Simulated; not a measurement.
# TaB2Mo: from a guess to a relaxed structure, part 2 of 3

Aim: relax a trial structure of TaB2Mo and see where it ends.

DFT PBE, scalar-relativistic, plane waves, PAW. The steps go on from the part before.

## 3. Coarse relaxation

The input, input.yaml:

```yaml
crystal:
  lattice:
    - [4.26836606, 0.0, 0.0]
    - [-2.13418303, 3.69651344, 0.0]
    - [0.0, 0.0, 3.43416924]
  atoms:
    - { symbol: Ta, position: [0.33333333, 0.66666667, 0.5] }
    - { symbol: B, position: [0.66666667, 0.33333333, 0.69644913] }
    - { symbol: B, position: [0.66666667, 0.33333333, 0.30355087] }
    - { symbol: Mo, position: [0.0, 0.0, 0.5] }
basis:
  ecutwfc: 420
kpoints:
  mp_grid: { grid: [6, 6, 6] }
hamiltonian:
  xc: pbe
scf:
  occupations: { method: gaussian, width: 0.1 }
  lower_state_search: "off"
output:
  forces: true
  stress: true
  eigenvalues: true
relax:
  adjacent_minimum: "off"
  f_tol: 0.04
  max_steps: 70
  cell: { stress_tol: 0.4 }
```

Started as:

```console
$ dft run input.yaml --threads 1 --pin off --max-ram 2560MiB --backend cpu --events-out ev --progress --plain --runs-dir out
```

The program printed:

```text
Warning: RAYON_NUM_THREADS=1 ignored (pool sized by the plan → 1); use --threads N
Engine: dft, aarch64-unknown-linux-gnu
Pseudopotentials: kind: paw
Pseudopotential: Ta, paw, valence charge 13, recommended cutoff 420 eV (normal), Ta.paw
Pseudopotential: B, paw, valence charge 3, recommended cutoff 420 eV (normal), B.paw
Pseudopotential: Mo, paw, valence charge 14, recommended cutoff 420 eV (normal), Mo.paw
Functional definition: PBE
  parameter kappa = 0.804
  parameter beta = 0.06672455060314922
  exchange = pbe_x(kappa = kappa, mu = beta*pi^2/3)
  correlation = pbe_c(beta = beta)
Crystal: 4 atoms, lattice volume = 54.185 Å³
Basis set: ecut = 420 eV, 1049 PW (Γ), exchange–correlation on 60×60×48 points (8 copies of the dense FFT grid, shifted against one another)
Bands: 21, of which v1, the nominal top of the filled ones, is band 17 counted from 1 (16 counted from 0)
Symmetry: 12 space group operations
Space group: P-6m2 (ITA 187), of the structure as read, at distance tolerance 3.8e-5 Å
k-points: 28 of 216 (time reversal used)
Non-local potential: Ta, projectors of the file, l = 0: 3, l = 1: 2, l = 2: 2, l = 3: 1
Non-local potential: B, projectors of the file, l = 0: 2, l = 1: 2, l = 2: 1
Non-local potential: Mo, projectors of the file, l = 0: 3, l = 1: 2, l = 2: 2, l = 3: 1
PAW form: soft (Blöchl's): semilocal exchange-correlation on the pseudo side does not see the compensation charge
PAW one-centre angular grid: Ta, 590 points (default); XC on 64 Gauss nodes
PAW one-centre angular grid: B, 110 points (default); XC on 64 Gauss nodes
PAW one-centre angular grid: Mo, 590 points (default); XC on 64 Gauss nodes
Initial density: superposition of atomic densities (neutral atoms: chi_scale 0, normalization atom), corrected by the library's trained network
Initial wavefunctions: pseudopotential atomic-orbital guess
Functional: x = pbe(κ = 0.804, μ = 0.2195149727645171), c = pbe(β = 0.06672455060314922)
SCF iter   1: F=—  HF=-15194.249823 eV  |F-HF|=—  |Δ(HF+E_count)|=         —  Δρ=8.65e-3  dr2=6.94e-2  ethr=1.77e-3  ⟨swp⟩=4.9  Hψ=2738  notcnv=0
preconditioner: auto → Kerker (q_TF=auto, 2.512 Å⁻¹)  [metal: Δε(μ)=0.024 eV  Ē_g=5.633 eV  σ=0.100 eV  W_gap=0.13  n_scr=20 (ndim 8)  ℏωp=20.8 eV  f_vac=0.000  D(μ)=5.01/eV (n_scr^D=70)]
SCF iter   2: F=—  HF=-15194.244329 eV  |F-HF|=—  |Δ(HF+E_count)|=   5.49e-3  Δρ=4.52e-3  dr2=1.63e-2  ethr=2.10e-4  ⟨swp⟩=1.0  Hψ=812  notcnv=0
SCF iter   3: F=—  HF=-15194.243151 eV  |F-HF|=—  |Δ(HF+E_count)|=   1.18e-3  Δρ=7.43e-4  dr2=2.51e-4  ethr=4.93e-5  ⟨swp⟩=2.1  Hψ=774  notcnv=0
SCF iter   4: F=—  HF=-15194.243175 eV  |F-HF|=—  |Δ(HF+E_count)|=   2.36e-5  Δρ=1.37e-4  dr2=1.27e-5  ethr=7.61e-7  ⟨swp⟩=2.1  Hψ=724  notcnv=0
SCF iter   5: F=—  HF=-15194.243188 eV  |F-HF|=—  |Δ(HF+E_count)|=   1.36e-5  Δρ=2.72e-5  dr2=3.60e-7  ethr=3.84e-8  ⟨swp⟩=2.0  Hψ=765  notcnv=0
SCF iter   6: F=-15194.243188 eV  HF=-15194.243188 eV  |F-HF|=2.34e-9  |Δ(HF+E_count)|=   4.71e-8  Δρ=6.11e-6  dr2=1.61e-8  ethr=3.03e-10  ⟨swp⟩=5.7  Hψ=2449  notcnv=0
SCF 1 converged in 6 iterations: F = -15194.243188 eV  dr2 = 1.61e-8
relax step   1: F+E_penalty+E_count = -15194.24318834 eV  Δ(F+E_penalty+E_count) = +0.000e0 eV  max|allowed force component| = 1.214e1 eV/Å  Δτ_max = 0.0000 Å  P = +14.219 GPa  Ω = 54.185 Å³  (6 SCF iters, dr2 threshold 1.00e-7 eV, accepted)
Crystal: 4 atoms, lattice volume = 53.728 Å³
Basis set: ecut = 420 eV, 1025 PW (Γ), exchange–correlation on 60×60×48 points (8 copies of the dense FFT grid, shifted against one another)
Initial density: handed on by an earlier stage of this run
Initial wavefunctions: those handed on with the density
iter 1 solved again at ethr=1.62e-3 eV; its pass at ethr=3.10e-3 eV (dr2=5.35e-1 eV) is discarded
SCF iter   1: F=—  HF=-15196.212753 eV  |F-HF|=—  |Δ(HF+E_count)|=         —  Δρ=2.83e-2  dr2=5.36e-1  ethr=1.62e-3  ⟨swp⟩=1.0  Hψ=4016  notcnv=0
preconditioner: auto → none  [metal: Δε(μ)=0.034 eV  Ē_g=5.482 eV  σ=0.100 eV  W_gap=0.19  n_scr=8 (ndim 8)  ℏωp=20.9 eV  f_vac=0.000  D(μ)=3.71/eV (n_scr^D=44)]
SCF iter   2: F=—  HF=-15196.043170 eV  |F-HF|=—  |Δ(HF+E_count)|=   1.70e-1  Δρ=6.65e-3  dr2=2.15e-2  ethr=1.62e-3  ⟨swp⟩=2.0  Hψ=943  notcnv=0
SCF iter   3: F=—  HF=-15196.039136 eV  |F-HF|=—  |Δ(HF+E_count)|=   4.03e-3  Δρ=2.83e-3  dr2=1.96e-3  ethr=6.51e-5  ⟨swp⟩=2.0  Hψ=1010  notcnv=0  defer=1
SCF iter   4: F=—  HF=-15196.039256 eV  |F-HF|=—  |Δ(HF+E_count)|=   1.19e-4  Δρ=8.67e-4  dr2=1.57e-4  ethr=5.94e-6  ⟨swp⟩=1.9  Hψ=628  notcnv=0  defer=1
SCF iter   5: F=—  HF=-15196.039318 eV  |F-HF|=—  |Δ(HF+E_count)|=   6.21e-5  Δρ=1.02e-4  dr2=4.94e-6  ethr=4.75e-7  ⟨swp⟩=1.6  Hψ=669  notcnv=0  defer=1
SCF iter   6: F=-15196.039318 eV  HF=-15196.039318 eV  |F-HF|=3.26e-8  |Δ(HF+E_count)|=   6.72e-8  Δρ=2.14e-5  dr2=1.56e-7  ethr=1.21e-9  ⟨swp⟩=6.5  Hψ=2664  notcnv=0
SCF 2 converged in 6 iterations: F = -15196.039318 eV  dr2 = 1.56e-7
relax step   2: F+E_penalty+E_count = -15196.03931816 eV  Δ(F+E_penalty+E_count) = -1.796e0 eV  max|allowed force component| = 5.688e0 eV/Å  Δτ_max = 0.0993 Å  P = +1.900 GPa  Ω = 53.728 Å³  energy of the carried Pulay correction = +3.304e-4 eV  (6 SCF iters, dr2 threshold 4.00e-7 eV, accepted)
Crystal: 4 atoms, lattice volume = 51.590 Å³
Basis set: ecut = 420 eV, 989 PW (Γ), exchange–correlation on 60×60×48 points (8 copies of the dense FFT grid, shifted against one another)
iter 1 solved again at ethr=1.91e-3 eV; its pass at ethr=3.10e-3 eV (dr2=6.32e-1 eV) is discarded
SCF iter   1: F=—  HF=-15196.754616 eV  |F-HF|=—  |Δ(HF+E_count)|=         —  Δρ=3.02e-2  dr2=6.33e-1  ethr=1.91e-3  ⟨swp⟩=1.0  Hψ=3951  notcnv=0
preconditioner: auto → none  [metal: Δε(μ)=0.024 eV  Ē_g=5.713 eV  σ=0.100 eV  W_gap=0.13  n_scr=8 (ndim 8)  ℏωp=21.3 eV  f_vac=0.000  D(μ)=3.51/eV (n_scr^D=32)]
SCF iter   2: F=—  HF=-15196.602712 eV  |F-HF|=—  |Δ(HF+E_count)|=   1.52e-1  Δρ=8.61e-3  dr2=3.16e-2  ethr=1.91e-3  ⟨swp⟩=2.0  Hψ=917  notcnv=0
SCF iter   3: F=—  HF=-15196.597425 eV  |F-HF|=—  |Δ(HF+E_count)|=   5.29e-3  Δρ=2.56e-3  dr2=1.83e-3  ethr=9.56e-5  ⟨swp⟩=1.3  Hψ=820  notcnv=0  defer=2
SCF iter   4: F=—  HF=-15196.597387 eV  |F-HF|=—  |Δ(HF+E_count)|=   3.72e-5  Δρ=5.50e-4  dr2=6.41e-5  ethr=5.54e-6  ⟨swp⟩=1.7  Hψ=700  notcnv=0  defer=2
SCF iter   5: F=—  HF=-15196.597421 eV  |F-HF|=—  |Δ(HF+E_count)|=   3.36e-5  Δρ=6.59e-5  dr2=1.32e-6  ethr=1.94e-7  ⟨swp⟩=2.2  Hψ=786  notcnv=0  defer=2
SCF iter   6: F=-15196.597422 eV  HF=-15196.597422 eV  |F-HF|=2.87e-8  |Δ(HF+E_count)|=   5.45e-7  Δρ=1.21e-5  dr2=6.71e-8  ethr=1.21e-9  ⟨swp⟩=6.1  Hψ=2600  notcnv=0
SCF 3 converged in 6 iterations: F = -15196.597422 eV  dr2 = 6.71e-8
relax step   3: F+E_penalty+E_count = -15196.59742152 eV  Δ(F+E_penalty+E_count) = -5.581e-1 eV  max|allowed force component| = 8.514e-2 eV/Å  Δτ_max = 0.0821 Å  P = +5.914 GPa  Ω = 51.590 Å³  energy of the carried Pulay correction = +1.917e-3 eV  (6 SCF iters, dr2 threshold 4.00e-7 eV, accepted)
Crystal: 4 atoms, lattice volume = 53.154 Å³
Basis set: ecut = 420 eV, 1037 PW (Γ), exchange–correlation on 60×60×48 points (8 copies of the dense FFT grid, shifted against one another)
iter 1 solved again at ethr=9.60e-5 eV; its pass at ethr=3.10e-3 eV (dr2=3.17e-2 eV) is discarded
SCF iter   1: F=—  HF=-15196.641150 eV  |F-HF|=—  |Δ(HF+E_count)|=         —  Δρ=5.23e-3  dr2=3.29e-2  ethr=9.60e-5  ⟨swp⟩=1.0  Hψ=3433  notcnv=0
preconditioner: auto → none  [metal: Δε(μ)=0.016 eV  Ē_g=5.476 eV  σ=0.100 eV  W_gap=0.09  n_scr=8 (ndim 8)  ℏωp=21.0 eV  f_vac=0.000  D(μ)=3.58/eV (n_scr^D=44)]
SCF iter   2: F=—  HF=-15196.635396 eV  |F-HF|=—  |Δ(HF+E_count)|=   5.75e-3  Δρ=1.92e-3  dr2=2.86e-3  ethr=9.60e-5  ⟨swp⟩=2.2  Hψ=743  notcnv=0
SCF iter   3: F=—  HF=-15196.635016 eV  |F-HF|=—  |Δ(HF+E_count)|=   3.80e-4  Δρ=5.07e-4  dr2=1.05e-4  ethr=8.67e-6  ⟨swp⟩=2.1  Hψ=688  notcnv=0
SCF iter   4: F=—  HF=-15196.635027 eV  |F-HF|=—  |Δ(HF+E_count)|=   1.08e-5  Δρ=1.43e-4  dr2=5.68e-6  ethr=3.18e-7  ⟨swp⟩=2.3  Hψ=823  notcnv=0
iter 5 did not close the SCF: its close was put off for the readings that it lacked (scf_convergence_deferred on its scf_iter line)
SCF iter   5: F=-15196.635028 eV  HF=-15196.635028 eV  |F-HF|=2.99e-8  |Δ(HF+E_count)|=   8.00e-7  Δρ=1.70e-5  dr2=7.81e-8  ethr=1.72e-8  ⟨swp⟩=2.1  Hψ=834  notcnv=0
SCF iter   6: F=-15196.635028 eV  HF=-15196.635028 eV  |F-HF|=7.28e-10  |Δ(HF+E_count)|=   4.82e-8  Δρ=3.59e-6  dr2=2.85e-9  ethr=2.37e-10  ⟨swp⟩=2.8  Hψ=2177  notcnv=0
SCF 4 converged in 6 iterations: F = -15196.635028 eV  dr2 = 2.85e-9
relax step   4: F+E_penalty+E_count = -15196.63502764 eV  Δ(F+E_penalty+E_count) = -3.761e-2 eV  max|allowed force component| = 2.801e-2 eV/Å  Δτ_max = 0.0004 Å  P = +0.580 GPa  Ω = 53.154 Å³  energy of the carried Pulay correction = +7.507e-4 eV  (6 SCF iters, dr2 threshold 4.00e-7 eV, accepted)
Crystal: 4 atoms, lattice volume = 53.412 Å³
iter 1 solved again at ethr=1.01e-5 eV; its pass at ethr=3.10e-3 eV (dr2=3.33e-3 eV) is discarded
SCF iter   1: F=—  HF=-15196.638700 eV  |F-HF|=—  |Δ(HF+E_count)|=         —  Δρ=2.72e-3  dr2=3.59e-3  ethr=1.01e-5  ⟨swp⟩=1.9  Hψ=3330  notcnv=0
preconditioner: auto → none  [metal: Δε(μ)=0.059 eV  Ē_g=5.475 eV  σ=0.100 eV  W_gap=0.31  n_scr=8 (ndim 8)  ℏωp=20.9 eV  f_vac=0.000  D(μ)=2.96/eV (n_scr^D=26)]
SCF iter   2: F=—  HF=-15196.637759 eV  |F-HF|=—  |Δ(HF+E_count)|=   9.41e-4  Δρ=9.83e-4  dr2=2.25e-4  ethr=1.01e-5  ⟨swp⟩=2.3  Hψ=830  notcnv=0
SCF iter   3: F=—  HF=-15196.637737 eV  |F-HF|=—  |Δ(HF+E_count)|=   2.22e-5  Δρ=3.49e-4  dr2=2.65e-5  ethr=6.80e-7  ⟨swp⟩=1.9  Hψ=671  notcnv=0
iter 4 did not close the SCF: its close was put off for the readings that it lacked (scf_convergence_deferred on its scf_iter line)
SCF iter   4: F=-15196.637735 eV  HF=-15196.637734 eV  |F-HF|=3.00e-8  |Δ(HF+E_count)|=   2.62e-6  Δρ=3.62e-5  dr2=2.37e-7  ethr=8.04e-8  ⟨swp⟩=1.8  Hψ=756  notcnv=0
iter 5 did not close the SCF: its close was put off for the readings that it lacked (scf_convergence_deferred on its scf_iter line)
SCF iter   5: F=-15196.637735 eV  HF=-15196.637735 eV  |F-HF|=6.20e-10  |Δ(HF+E_count)|=   5.72e-8  Δρ=7.08e-6  dr2=1.24e-8  ethr=7.18e-10  ⟨swp⟩=2.4  Hψ=974  notcnv=0
SCF iter   6: F=-15196.637735 eV  HF=-15196.637735 eV  |F-HF|=2.15e-10  |Δ(HF+E_count)|=   2.96e-9  Δρ=8.96e-7  dr2=3.90e-10  ethr=3.75e-11  ⟨swp⟩=2.6  Hψ=2014  notcnv=0
SCF 5 converged in 6 iterations: F = -15196.637735 eV  dr2 = 3.90e-10
relax step   5: F+E_penalty+E_count = -15196.63773455 eV  Δ(F+E_penalty+E_count) = -2.707e-3 eV  max|allowed force component| = 2.008e-1 eV/Å  Δτ_max = 0.0015 Å  P = +0.005 GPa  Ω = 53.412 Å³  energy of the carried Pulay correction = +5.614e-4 eV  (6 SCF iters, dr2 threshold 4.00e-7 eV, accepted)
Crystal: 4 atoms, lattice volume = 53.407 Å³
iter 1 solved again at ethr=7.45e-7 eV; its pass at ethr=3.10e-3 eV (dr2=2.46e-4 eV) is discarded
SCF iter   1: F=—  HF=-15196.638225 eV  |F-HF|=—  |Δ(HF+E_count)|=         —  Δρ=6.77e-4  dr2=2.65e-4  ethr=7.45e-7  ⟨swp⟩=3.0  Hψ=3342  notcnv=0
preconditioner: auto → none  [metal: Δε(μ)=0.048 eV  Ē_g=5.475 eV  σ=0.100 eV  W_gap=0.26  n_scr=8 (ndim 8)  ℏωp=20.9 eV  f_vac=0.000  D(μ)=3.07/eV (n_scr^D=26)]
SCF iter   2: F=—  HF=-15196.638157 eV  |F-HF|=—  |Δ(HF+E_count)|=   6.80e-5  Δρ=1.69e-4  dr2=7.70e-6  ethr=7.45e-7  ⟨swp⟩=2.0  Hψ=791  notcnv=0
SCF iter   3: F=—  HF=-15196.638156 eV  |F-HF|=—  |Δ(HF+E_count)|=   1.39e-6  Δρ=6.29e-5  dr2=7.72e-7  ethr=2.33e-8  ⟨swp⟩=2.3  Hψ=882  notcnv=0
iter 4 did not close the SCF: its close was put off for the readings that it lacked (scf_convergence_deferred on its scf_iter line)
SCF iter   4: F=-15196.638156 eV  HF=-15196.638156 eV  |F-HF|=1.24e-8  |Δ(HF+E_count)|=   6.85e-8  Δρ=1.49e-5  dr2=3.52e-8  ethr=2.34e-9  ⟨swp⟩=1.9  Hψ=688  notcnv=0
iter 5 did not close the SCF: its close was put off for the readings that it lacked (scf_convergence_deferred on its scf_iter line)
SCF iter   5: F=-15196.638156 eV  HF=-15196.638156 eV  |F-HF|=4.73e-11  |Δ(HF+E_count)|=   1.41e-8  Δρ=1.17e-6  dr2=4.19e-10  ethr=1.07e-10  ⟨swp⟩=1.4  Hψ=638  notcnv=0
SCF iter   6: F=-15196.638156 eV  HF=-15196.638156 eV  |F-HF|=0.00e0  |Δ(HF+E_count)|=  1.09e-10  Δρ=2.30e-7  dr2=1.76e-11  ethr=1.27e-12  ⟨swp⟩=1.5  Hψ=1691  notcnv=0
SCF 6 converged in 6 iterations: F = -15196.638156 eV  dr2 = 1.76e-11
relax step   6: F+E_penalty+E_count = -15196.63815569 eV  Δ(F+E_penalty+E_count) = -4.211e-4 eV  max|allowed force component| = 1.242e-2 eV/Å  Δτ_max = 0.0020 Å  P = +0.002 GPa  Ω = 53.407 Å³  energy of the carried Pulay correction = +5.650e-4 eV  (6 SCF iters, dr2 threshold 4.00e-7 eV, accepted)
Initial wavefunctions: pseudopotential atomic-orbital guess (no wavefunctions were taken with the density)
iter 1 solved again at ethr=4.69e-8 eV; its pass at ethr=3.10e-3 eV (dr2=1.55e-5 eV) is discarded
SCF iter   1: F=—  HF=-15196.639893 eV  |F-HF|=—  |Δ(HF+E_count)|=         —  Δρ=3.31e-4  dr2=4.25e-6  ethr=4.69e-8  ⟨swp⟩=3.4  Hψ=4196  notcnv=0
preconditioner: auto → none  [metal: Δε(μ)=0.054 eV  Ē_g=5.475 eV  σ=0.100 eV  W_gap=0.29  n_scr=8 (ndim 8)  ℏωp=20.9 eV  f_vac=0.000  D(μ)=3.06/eV (n_scr^D=26)]
SCF iter   2: F=—  HF=-15196.639966 eV  |F-HF|=—  |Δ(HF+E_count)|=   7.35e-5  Δρ=1.65e-4  dr2=9.50e-7  ethr=1.29e-8  ⟨swp⟩=2.0  Hψ=811  notcnv=0
SCF iter   3: F=—  HF=-15196.639986 eV  |F-HF|=—  |Δ(HF+E_count)|=   1.94e-5  Δρ=1.26e-5  dr2=2.78e-8  ethr=2.88e-9  ⟨swp⟩=2.0  Hψ=821  notcnv=0
iter 4 did not close the SCF: its close was put off for the readings that it lacked (scf_convergence_deferred on its scf_iter line)
SCF iter   4: F=-15196.639986 eV  HF=-15196.639986 eV  |F-HF|=2.33e-10  |Δ(HF+E_count)|=   8.15e-8  Δρ=2.11e-6  dr2=1.01e-9  ethr=8.41e-11  ⟨swp⟩=2.2  Hψ=948  notcnv=0
iter 5 did not close the SCF: its close was put off for the readings that it lacked (scf_convergence_deferred on its scf_iter line)
SCF iter   5: F=-15196.639986 eV  HF=-15196.639986 eV  |F-HF|=2.73e-11  |Δ(HF+E_count)|=  5.68e-10  Δρ=5.21e-7  dr2=1.04e-10  ethr=3.07e-12  ⟨swp⟩=2.4  Hψ=996  notcnv=0
SCF iter   6: F=-15196.639986 eV  HF=-15196.639986 eV  |F-HF|=7.28e-12  |Δ(HF+E_count)|=  2.18e-11  Δρ=8.91e-8  dr2=1.28e-12  ethr=1.00e-12  ⟨swp⟩=2.7  Hψ=1894  notcnv=0
SCF 7 converged in 6 iterations: F = -15196.639986 eV  dr2 = 1.28e-12
relax step   7: F+E_penalty+E_count = -15196.63998571 eV  Δ(F+E_penalty+E_count) = -1.830e-3 eV  max|allowed force component| = 1.295e-2 eV/Å  Δτ_max = 0.0000 Å  P = +0.021 GPa  Ω = 53.407 Å³  stress off target by 1.30e-1 GPa  SCF on the basis re-selected at this cell (its energy is not comparable with the rows above)  (6 SCF iters)
basis re-selected at this cell: Δ(F+E_penalty+E_count) = -1.830e-3 eV, ΔP = +0.019 GPa vs the last step (what re-selecting the basis moved, of the pressure what is left beyond the Pulay correction that the steps carried, after the strain that the cell walked since its last selection, with what the two solves' SCF thresholds leave and, on support functions, any second-order correction that the steps lacked; it is no measure of the basis error at this ecutwfc). This SCF's stress stands 1.30e-1 GPa from its target on what of the cell is left free (relax.cell.stress_tol is 4.00e-1 GPa) and its largest allowed force component is 1.30e-2 eV/Å (relax.f_tol is 4.00e-2 eV/Å): within both
SCF converged after 6 iterations
Free energy (F): -15196.639986 eV
Harris-Foulkes:  -15196.639986 eV  (|F-HF|=7.28e-12)
Internal energy: -15196.624664 eV  (E = F + TS)
E sigma→0 (E₀):  -15196.632325 eV
Entropy (-TS):   -0.015322 eV (-3.830 meV/atom)
Fermi energy:    14.851075 eV
--- Per-component energies (eV) ---
  E_band       = -242.623333
  E_kinetic    = 903.308773
  E_local      = -1839.174773  (includes V_loc(G=0)·N_el)
  E_nonlocal   = 185.584648
  E_hartree    = 638.677784
  E_xc         = -463.749057
  E_vxc        = -505.987513  (∫ρ·V_xc dr)
  E_paw        = -11756.299514  (= ΣΔE_a)
  E_vpaw       = -263.710217  (= ΣTr[D̂ρ^β])
  E_aug_tail   = 0.000199  (compensation charges beyond the density's cutoff)
  E_ewald      = -2864.972724
  E_smearing   = -0.015322  (= −TS)
  E_closure    = 0.000000  (closes the sum)
  Σ components = -15196.639986   (vs F -15196.639986, Δ=0.00e0)
--- Forces (eV/Å), atoms counted from 1 ---
  atom   1  Ta     0.00000000    -0.00000000     0.00000000
  atom   2  B     -0.00000000    -0.00000000    -0.01295023
  atom   3  B      0.00000000    -0.00000000     0.01295023
  atom   4  Mo    -0.00000000     0.00000000     0.00000000
  max |Σ_I F_I| component: 1.13e-16 eV/Å
--- Stress (GPa, compression-positive) ---
        0.095996       0.000000       0.000000
        0.000000       0.095996       0.000000
        0.000000       0.000000      -0.129630
  P = ⅓ Tr σ = 0.0208 GPa (0.208 kbar)
--- Band table (eV; the first three rows and the last of 28) ---
  k-point 0: bands = ["-52.8665", "-45.6438", "-20.2501", "-20.2501", "-19.6232", "-19.1471", "-19.0623", "-19.0623", "3.3751", "9.8454", "9.8454", "10.0267", "12.6839", "14.1023", "14.5601", "14.5601", "15.1894", "15.1894", "15.3460", "17.8082", "17.8082"]
  k-point 1: bands = ["-52.8620", "-45.6377", "-20.2404", "-20.2404", "-19.7033", "-19.2352", "-19.0548", "-19.0548", "3.7044", "9.5257", "10.1575", "10.1575", "13.2510", "13.9416", "13.9416", "14.6783", "15.0843", "15.0843", "15.7462", "16.6678", "16.6678"]
  k-point 2: bands = ["-52.8530", "-45.6254", "-20.2210", "-20.2210", "-19.8626", "-19.4056", "-19.0398", "-19.0398", "4.5896", "8.1311", "11.0405", "11.0405", "12.8713", "12.8713", "14.7461", "14.7461", "14.9791", "15.1749", "15.1749", "15.4399", "17.8808"]
  k-point 27: bands = ["-52.8468", "-45.6245", "-20.3586", "-19.8654", "-19.8188", "-19.5664", "-19.4382", "-18.8673", "6.0640", "6.7816", "11.5904", "11.7084", "12.2702", "12.6931", "13.3514", "13.6361", "13.9142", "14.5872", "17.6678", "18.0533", "19.1746"]
--- Relaxed structure (6 steps of the walk, 6 accepted, 1 SCFs on fresh bases) ---
  F+E_penalty+E_count = -15196.63998571 eV   max|allowed force component| = 1.295e-2 eV/Å   (the final SCF, on the basis selected at the relaxed cell)
  cell:  # Å, volume = 53.4069 Å³
    - [4.4653356941571944, -1.158623477128187e-33, 0.0]
    - [-2.2326678470785972, 3.8670941475655503, 0.0]
    - [0.0, 0.0, 3.0928468149696284]
  atoms:
    - { symbol: Ta, position: [0.33333333333333337, 0.6666666666666666, 0.5] }
    - { symbol: B, position: [0.6666666666666667, 0.3333333333333332, 0.7492402787977508] }
    - { symbol: B, position: [0.6666666666666667, 0.3333333333333332, 0.2507597212022492] }
    - { symbol: Mo, position: [5.3198186527690354e-17, -8.326672674348916e-17, 0.5] }
```

Wall time 27 s (1 thread of Arm Neoverse V1, shared host); peak memory 0.36 GiB.

The steps of the relaxation:

```csv
step,energy from step 1 (eV/cell),largest force component (eV/Å),pressure (GPa),volume (Å³)
1,0.0000,12.1426,14.22,54.18
2,-1.7961,5.6876,1.90,53.73
3,-2.3542,0.0851,5.91,51.59
4,-2.3918,0.0280,0.58,53.15
5,-2.3945,0.2008,0.01,53.41
6,-2.3950,0.0124,0.00,53.41
7,-2.3968,0.0129,0.02,53.41
```

Step 1 is the start. Step 7 repeats the geometry before it on a plane-wave basis chosen anew for that cell, so its energy need not be comparable with the rows above.

|  | before | after | change |
| --- | --- | --- | --- |
| a (Å) | 4.268 | 4.465 | +4.6 % |
| b (Å) | 4.268 | 4.465 | +4.6 % |
| c (Å) | 3.434 | 3.093 | -9.9 % |
| volume (Å³/atom) | 13.55 | 13.35 | -1.4 % |
| shortest distance (Å) | 1.349 | 1.542 | +14.3 % |
| space group (0.01 Å) | P-6m2 | P-6m2 | same |

Forces and stress were held to the start's 12 operations: a distortion of lower symmetry was not tested.

## 4. Spin check on a coarse mesh

The input, input.yaml:

```yaml
crystal:
  lattice:
    - [4.4653356942, 0.0, 0.0]
    - [-2.2326678471, 3.8670941476, 0.0]
    - [0.0, 0.0, 3.092846815]
  atoms:
    - { symbol: Ta, position: [0.3333333333, 0.6666666667, 0.5] }
    - { symbol: B, position: [0.6666666667, 0.3333333333, 0.7492402788] }
    - { symbol: B, position: [0.6666666667, 0.3333333333, 0.2507597212] }
    - { symbol: Mo, position: [0.0, 0.0, 0.5], spin: 1.0 }
basis:
  ecutwfc: 420
kpoints:
  mp_grid: { grid: [6, 6, 6] }
hamiltonian:
  xc: pbe
scf:
  occupations: { method: gaussian, width: 0.1 }
  lower_state_search: "off"
output:
  forces: true
  stress: true
  eigenvalues: true
  populations: true
magnetization:
  spin_polarized: true
```

Started as:

```console
$ dft run input.yaml --threads 1 --pin off --max-ram 2560MiB --backend cpu --events-out ev --progress --plain --runs-dir out
```

The program printed (excerpt; [...] marks lines left out):

```text
[...]
SCF converged after 19 iterations
Magnetization: -0.0000 μB (16.5000 up, 16.5000 down)
Absolute magnetization: 0.0000 μB (∫|ρ↑−ρ↓|, with the PAW one-centre terms)
Spin contamination: 0.0000 ħ² per cell (⟨S²⟩ above its minimum at these occupations)
[...]
        0.000000       0.095999       0.000000
        0.000000       0.000000      -0.129658
  P = ⅓ Tr σ = 0.0208 GPa (0.208 kbar)
--- Band table (eV; the first three rows and the last of 56) ---
[... band rows left out ...]
[...]
--- Löwdin populations: 4 sites ---
  site symbol       q [e]    m [muB]
     0     Ta     12.3663    -0.0000
     1      B      3.4029    -0.0000
     2      B      3.4029    -0.0000
     3     Mo     13.7057    -0.0000
  spilling = 0.003702 (of n_electrons = 33.000000)
```

It took 18 s on 1 thread of Arm Neoverse V1, shared host; peak memory 0.37 GiB.

By site:

```
atom  Löwdin electrons
 Ta1             12.37
  B2              3.40
  B3              3.40
 Mo4             13.71
```

The same cell is solved with trial moments on Mo. The largest site moment that stays is 0.00 μB and the cell's total 0.00 μB. The workflow keeps spin only above 0.25 μB on a site, so the next run goes without spin.

(Continued in part 3 of 3.)
